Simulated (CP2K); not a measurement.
# doublet [CHBrCl2]+, step by step, part 3 of 3

CP2K 2026.2.

## (5) Energy and gradient at UBLYP/def2-QZVP (run 9)

Input file molecule.inp:

```
&GLOBAL
   PROJECT molecule
   RUN_TYPE ENERGY_FORCE
   PRINT_LEVEL MEDIUM
&END GLOBAL
&FORCE_EVAL
   METHOD QUICKSTEP
   &DFT
      BASIS_SET_FILE_NAME ./def2_qzvp.basis
      POTENTIAL_FILE_NAME POTENTIAL
      CHARGE 1
      MULTIPLICITY 2
      UKS T
      # Quickstep
      &QS
         METHOD GAPW
         EPS_DEFAULT 1.0E-10
      &END QS
      # plane-wave cutoff in Ry
      &MGRID
         CUTOFF 280
         REL_CUTOFF 50
         NGRIDS 4
      &END MGRID
      &POISSON
         PERIODIC NONE
         POISSON_SOLVER WAVELET
      &END POISSON
      # self-consistent field
      &SCF
         SCF_GUESS ATOMIC
         EPS_SCF 1.0E-06
         MAX_SCF 40
         &OT
            MINIMIZER DIIS
            PRECONDITIONER FULL_SINGLE_INVERSE
         &END OT
         &OUTER_SCF
            EPS_SCF 1.0E-06
            MAX_SCF 8
         &END OUTER_SCF
      &END SCF
      &XC
         &XC_FUNCTIONAL BLYP
         &END XC_FUNCTIONAL
      &END XC
      # extra output
      &PRINT
         &MOMENTS
            PERIODIC F
            REFERENCE COM
            MAX_MOMENT 1
         &END MOMENTS
         &MO_CUBES
            NLUMO 5
            NHOMO -1
            WRITE_CUBE F
         &END MO_CUBES
         &HIRSHFELD OFF
         &END HIRSHFELD
      &END PRINT
   &END DFT
   # structure
   &SUBSYS
      &CELL
         ABC 11.1 11.1 11.1
         PERIODIC NONE
      &END CELL
      &COORD
         Cl    -0.551900     0.143290     1.658240
         C      0.087750     0.099920     0.007850
         Cl     1.215100    -1.250720    -0.185340
         Br    -1.363710    -0.025780    -1.286290
         H      0.612750     1.033290    -0.194460
      &END COORD
      &TOPOLOGY
         &CENTER_COORDINATES
         &END CENTER_COORDINATES
      &END TOPOLOGY
      &KIND Cl
         BASIS_SET def2-QZVP
         POTENTIAL ALL
      &END KIND
      &KIND C
         BASIS_SET def2-QZVP
         POTENTIAL ALL
      &END KIND
      &KIND Br
         BASIS_SET def2-QZVP
         POTENTIAL ALL
      &END KIND
      &KIND H
         BASIS_SET def2-QZVP
         POTENTIAL ALL
      &END KIND
   &END SUBSYS
   &PRINT
      &FORCES ON
      &END FORCES
   &END PRINT
&END FORCE_EVAL
```

Launch:

```sh
$ OMP_NUM_THREADS=2 cp2k.psmp -i molecule.inp > molecule.out 2>&1
```

The program printed:

```text
CP2K| version string:                                       CP2K version 2026.2
 CP2K| Input file name                                              molecule.inp

 GLOBAL| Basis set file name                                   ./def2_qzvp.basis
 GLOBAL| Potential file name                                           POTENTIAL
 GLOBAL| Coordinate file name                                      __STD_INPUT__
 GLOBAL| Method name                                                        CP2K
 GLOBAL| Project name                                                   molecule
 GLOBAL| Run type                                                   ENERGY_FORCE
 GLOBAL| FFT library                                                       FFTW3
 GLOBAL| Diagonalization library                                       ScaLAPACK
 GLOBAL| Global print level                                               MEDIUM
 GLOBAL| Total number of message passing processes                             1
 GLOBAL| Number of threads for this process                                    2
 GLOBAL| CPU model name                                                  UNKNOWN

 CELL| Volume [angstrom^3]:                                          1367.631000
 CELL| Vector a [angstrom]:      11.100     0.000     0.000   |a| =    11.100000
 CELL| Vector b [angstrom]:       0.000    11.100     0.000   |b| =    11.100000
 CELL| Vector c [angstrom]:       0.000     0.000    11.100   |c| =    11.100000
 CELL| Angle (b,c), alpha [degree]:                                    90.000000
 CELL| Angle (a,c), beta  [degree]:                                    90.000000
 CELL| Angle (a,b), gamma [degree]:                                    90.000000
 CELL| Numerically orthorhombic:                                             YES
 CELL| Periodicity                                                          NONE

 GENERATE|  Preliminary Number of Bonds generated:                             0
 GENERATE|  Achieved consistency in connectivity generation.

 DFT| Spin unrestricted (spin-polarized) Kohn-Sham calculation               UKS
 DFT| Multiplicity                                                             2
 DFT| Number of spin states                                                    2
 DFT| Charge                                                                   1
 DFT| Self-interaction correction (SIC)                                       NO
 DFT| Cutoffs: density                                              1.000000E-10
 DFT|          gradient                                             1.000000E-10
 DFT|          tau                                                  1.000000E-10
 DFT|          cutoff_smoothing_range                               0.000000E+00
 DFT| XC density smoothing                                                  NONE
 DFT| XC derivatives                                                          PW

 FUNCTIONAL| BECKE88:
 FUNCTIONAL| LYP:

 QS| Method:                                                                GAPW
 QS| Density plane wave grid type                        NON-SPHERICAL FULLSPACE
 QS| Number of grid levels:                                                    4
 QS| Density cutoff [a.u.]:                                                140.0
 QS| Multi grid cutoff [a.u.]: 1) grid level                               140.0
 QS|                           2) grid level                                46.7
 QS|                           3) grid level                                15.6
 QS|                           4) grid level                                 5.2
 QS| Grid level progression factor:                                          3.0
 QS| Relative density cutoff [a.u.]:                                        25.0
 QS| Interaction thresholds: eps_pgf_orb:                                1.0E-05
 QS|                         eps_filter_matrix:                          0.0E+00
 QS|                         eps_core_charge:                            1.0E-12
 QS|                         eps_rho_gspace:                             1.0E-10
 QS|                         eps_rho_rspace:                             1.0E-10
 QS|                         eps_gvg_rspace:                             1.0E-05
 QS|                         eps_ppl:                                    1.0E-02
 QS|                         eps_ppnl:                                   1.0E-07
 QS| GAPW|      One center basis from orbital basis primitives
 QS| GAPW|                   eps_fit:                                    1.0E-04
 QS| GAPW|                   eps_iso:                                    1.0E-12
 QS| GAPW|                   eps_svd:                                    1.0E-08
 QS| GAPW|                   eps_cpc:                                    1.0E-10
 QS| GAPW|   atom-r-grid: quadrature:                                     GC_LOG
 QS| GAPW|      atom-s-grid:  max l :                                          8
 QS| GAPW|      max_l_rho0 :                                                   2

 ATOMIC KIND INFORMATION

  1. Atomic kind: Cl                                    Number of atoms:       2

     Orbital Basis Set                                                 def2-QZVP

       Number of orbital shell sets:                                          22
       Number of orbital shells:                                              22
       Number of primitive Cartesian functions:                               41
[... 230 lines left out ...]
  Step     Update method      Time    Convergence         Total energy    Change
[... 18 lines left out ...]
  Core Hamiltonian energy:                                  -2613.09747555412559
  Hartree energy:                                             209.88755929037092
  Exchange-correlation energy:                                -19.85896974152995
[... 4 lines left out ...]
  Total energy:                                             -3532.17885109306826
[... 1 line left out ...]
  outer SCF iter =    1 RMS gradient =   0.13E-02 energy =      -3532.1788510931
[... 13 lines left out ...]
  Step     Update method      Time    Convergence         Total energy    Change
[... 18 lines left out ...]
  Core Hamiltonian energy:                                  -1270.86005315078455
  Hartree energy:                                             324.28233255286148
  Exchange-correlation energy:                                -18.90735184986103
[... 4 lines left out ...]
  Total energy:                                             -2346.34190180107134
[... 1 line left out ...]
  outer SCF iter =    2 RMS gradient =   0.62E+01 energy =      -2346.3419018011
[... 13 lines left out ...]
  Step     Update method      Time    Convergence         Total energy    Change
[... 18 lines left out ...]
  Core Hamiltonian energy:                                  -2616.14236988090488
  Hartree energy:                                             203.57111299549331
  Exchange-correlation energy:                                -19.45016983611330
[... 4 lines left out ...]
  Total energy:                                             -3523.29629029632724
[... 1 line left out ...]
  outer SCF iter =    3 RMS gradient =   0.38E-02 energy =      -3523.2962902963
[... 13 lines left out ...]
  Step     Update method      Time    Convergence         Total energy    Change
[... 18 lines left out ...]
  Core Hamiltonian energy:                                  -2044.64528014157031
  Hartree energy:                                             250.21833732446217
  Exchange-correlation energy:                                -19.53990695808135
[... 4 lines left out ...]
  Total energy:                                             -3029.01459197637769
[... 1 line left out ...]
  outer SCF iter =    4 RMS gradient =   0.23E+01 energy =      -3029.0145919764
[... 13 lines left out ...]
  Step     Update method      Time    Convergence         Total energy    Change
[... 18 lines left out ...]
  Core Hamiltonian energy:                                  -2610.89006418281406
  Hartree energy:                                             210.05952395832568
  Exchange-correlation energy:                                -19.56404509960694
[... 4 lines left out ...]
  Total energy:                                             -3529.35381048568706
[... 1 line left out ...]
  outer SCF iter =    5 RMS gradient =   0.14E-02 energy =      -3529.3538104857
[... 13 lines left out ...]
  Step     Update method      Time    Convergence         Total energy    Change
[... 18 lines left out ...]
  Core Hamiltonian energy:                                  -2072.84504346242466
  Hartree energy:                                             234.71417561817810
  Exchange-correlation energy:                                -18.26428199933147
[... 4 lines left out ...]
  Total energy:                                             -3059.71193229078290
[... 1 line left out ...]
  outer SCF iter =    6 RMS gradient =   0.80E+01 energy =      -3059.7119322908
[... 13 lines left out ...]
  Step     Update method      Time    Convergence         Total energy    Change
[... 7 lines left out ...]
  Leaving inner SCF loop after reaching    40 steps.

  Electronic density on regular grids:        -34.9340561084       40.0659438916
  Core density on regular grids:               76.0000000000       -0.0000000000
  Hard and soft densities (Lebedev):          -90.3568082995      -50.2908869809
  Total Rho_soft + Rho1_hard - Rho1_soft      -74.9999774270
  Total charge density (r-space):               1.0000225730
  Total Rho_soft + Rho0_soft (g-space):         0.9999991595

  Overlap energy of the core charge distribution:               0.00000100067574
  Self energy of the core charge distribution:              -1119.34031321734074
  Core Hamiltonian energy:                                  -2611.86412593812975
  Hartree energy:                                             207.70519093192866
  Exchange-correlation energy:                                -19.59048522880603

  GAPW| Exc from hard and soft atomic rho1:                  -133.73985575844324
  GAPW| local Eh = 1 center integrals:                        147.75138796659132

  Total energy:                                             -3529.07820024352395

  outer SCF iter =    7 RMS gradient =   0.18E-02 energy =      -3529.0782002435

  ----------------------------------- OT ---------------------------------------
  Minimizer      : DIIS                : direct inversion
                                         in the iterative subspace
                                         using   7 DIIS vectors
                                         safer DIIS on
  Preconditioner : FULL_SINGLE_INVERSE : inversion of
                                         H + eS - 2*(Sc)(c^T*H*c+const)(Sc)^T
  Precond_solver : DEFAULT
  stepsize       :    0.08000000                  energy_gap     :    0.08000000
  eps_taylor     :   0.10000E-15                  max_taylor     :             4
  ----------------------------------- OT ---------------------------------------

  Step     Update method      Time    Convergence         Total energy    Change
  ------------------------------------------------------------------------------
     1 OT DIIS     0.80E-01    4.0     0.03930155     -3529.1462667704 -6.81E-02
     2 OT DIIS     0.80E-01    1.9     0.51506628     -3524.7717073662  4.37E+00
     3 OT DIIS     0.80E-01    1.9     1.99393198     -3515.9000194021  8.87E+00
[... 36 lines of this table left out ...]
    40 OT DIIS     0.80E-01    2.1     4.10542828     -2416.7591350244  5.95E+02

  Leaving inner SCF loop after reaching    40 steps.

  Electronic density on regular grids:        -39.6126251720       35.3873748280
  Core density on regular grids:               76.0000000000       -0.0000000000
  Hard and soft densities (Lebedev):          -97.3329872246      -61.9456222692
  Total Rho_soft + Rho1_hard - Rho1_soft      -74.9999901274
  Total charge density (r-space):               1.0000098726
  Total Rho_soft + Rho0_soft (g-space):         0.9999989246

  Overlap energy of the core charge distribution:               0.00000100067574
  Self energy of the core charge distribution:              -1119.34031321734074
  Core Hamiltonian energy:                                  -1338.59223993125511
  Hartree energy:                                             319.52672869452618
  Exchange-correlation energy:                                -19.54332955183691

  GAPW| Exc from hard and soft atomic rho1:                   -92.03897252770477
  GAPW| local Eh = 1 center integrals:                       -166.77100949150559

  Total energy:                                             -2416.75913502444109

  outer SCF iter =    8 RMS gradient =   0.41E+01 energy =      -2416.7591350244

  ----------------------------------- OT ---------------------------------------
  Minimizer      : DIIS                : direct inversion
                                         in the iterative subspace
                                         using   7 DIIS vectors
                                         safer DIIS on
  Preconditioner : FULL_SINGLE_INVERSE : inversion of
                                         H + eS - 2*(Sc)(c^T*H*c+const)(Sc)^T
  Precond_solver : DEFAULT
  stepsize       :    0.08000000                  energy_gap     :    0.08000000
  eps_taylor     :   0.10000E-15                  max_taylor     :             4
  ----------------------------------- OT ---------------------------------------

  Step     Update method      Time    Convergence         Total energy    Change
  ------------------------------------------------------------------------------
     1 OT DIIS     0.80E-01    4.6     0.47803796     -2779.7153299446 -3.63E+02
     2 OT DIIS     0.80E-01    2.2     0.27683092     -3121.1576744641 -3.41E+02
     3 OT DIIS     0.80E-01    2.2     0.19146163     -3208.0215572214 -8.69E+01
[... 36 lines of this table left out ...]
    40 OT DIIS     0.80E-01    2.2     0.00174879     -3527.0113287467 -6.25E-02

  Leaving inner SCF loop after reaching    40 steps.

  Electronic density on regular grids:        -34.7924789366       40.2075210634
  Core density on regular grids:               76.0000000000       -0.0000000000
  Hard and soft densities (Lebedev):          -91.6867472476      -51.4792488094
  Total Rho_soft + Rho1_hard - Rho1_soft      -74.9999773748
  Total charge density (r-space):               1.0000226252
  Total Rho_soft + Rho0_soft (g-space):         0.9999992288

  Overlap energy of the core charge distribution:               0.00000100067574
  Self energy of the core charge distribution:              -1119.34031321734074
  Core Hamiltonian energy:                                  -2611.40923059061879
  Hartree energy:                                             208.87987044707683
  Exchange-correlation energy:                                -18.98528113846454

  GAPW| Exc from hard and soft atomic rho1:                  -133.94574102677095
  GAPW| local Eh = 1 center integrals:                        147.78936577878383

  Total energy:                                             -3527.01132874665836

  outer SCF iter =    9 RMS gradient =   0.17E-02 energy =      -3527.0113287467
  outer SCF loop FAILED to converge after    9 iterations or  360 steps

 *******************************************************************************
 *   ___                                                                       *
 *  /   \                                                                      *
 * [ABORT]                                                                     *
 *  \___/     SCF run NOT converged. To continue the calculation regardless,   *
 *    |             please set the keyword IGNORE_CONVERGENCE_FAILURE.         *
 *  O/|                                                                        *
 * /| |                                                                        *
 * / \                                                            qs_scf.F:702 *
 *******************************************************************************

 ===== Routine Calling Stack =====

            4 scf_env_do_scf
            3 qs_energies
            2 qs_forces
            1 CP2K

Program received signal SIGABRT: Process abort signal.
```

Wall time 12 min (2 threads of Arm Neoverse V2, shared host); peak memory 1.4 GiB.

The run stopped without converging.

## (6) Overview of the runs

| run | level | iteration cap | solver | partner | energy (Eh) | wall time |
| --- | --- | --- | --- | --- | --- | --- |
| 1 | UBLYP/def2-SVP | 40 | OT | cation | not converged | 6.1 min |
| 2 | BLYP/def2-SVPD | 150 | DIAG | base | -3532.635914 | 39 s |
| 3 | UBLYP/def2-SVPD | 40 | OT | cation | not converged | 6.8 min |
| 4 | BLYP/def2-TZVP | 150 | DIAG | base | -3533.296390 | 30 s |
| 5 | UBLYP/def2-TZVP | 40 | OT | cation | not converged | 7.1 min |
| 6 | BLYP/def2-TZVPD | 150 | DIAG | base | -3533.299024 | 34 s |
| 7 | UBLYP/def2-TZVPD | 40 | OT | cation | not converged | 8.4 min |
| 8 | BLYP/def2-QZVP | 150 | DIAG | base | not converged | 3.2 min |
| 9 | UBLYP/def2-QZVP | 40 | OT | cation | not converged | 12 min |

## (7) Results

What follows sums up all 3 parts.

| quantity | value |
| --- | --- |
| singlet neutral CHBrCl2, run 6: total energy | -3533.29902 Eh |
| singlet neutral CHBrCl2, run 6: dipole moment | 0.97 D |
| singlet neutral CHBrCl2, run 6: HOMO energy | -7.01 eV |
| singlet neutral CHBrCl2, run 6: LUMO energy | -2.47 eV |
| singlet neutral CHBrCl2, run 6: HOMO–LUMO gap | 4.54 eV |
| singlet neutral CHBrCl2, run 6: largest force on an atom | 0.658 eV/Å |

The dipole moment (its size) runs from 0.97 D (BLYP/def2-SVPD) to 1.00 D (BLYP/def2-TZVP). The HOMO–LUMO gap runs from 4.54 eV (BLYP/def2-TZVPD) to 4.64 eV (BLYP/def2-TZVP). All runs together took 45 min, the longest 12 min. 6 of the 9 runs did not end normally.
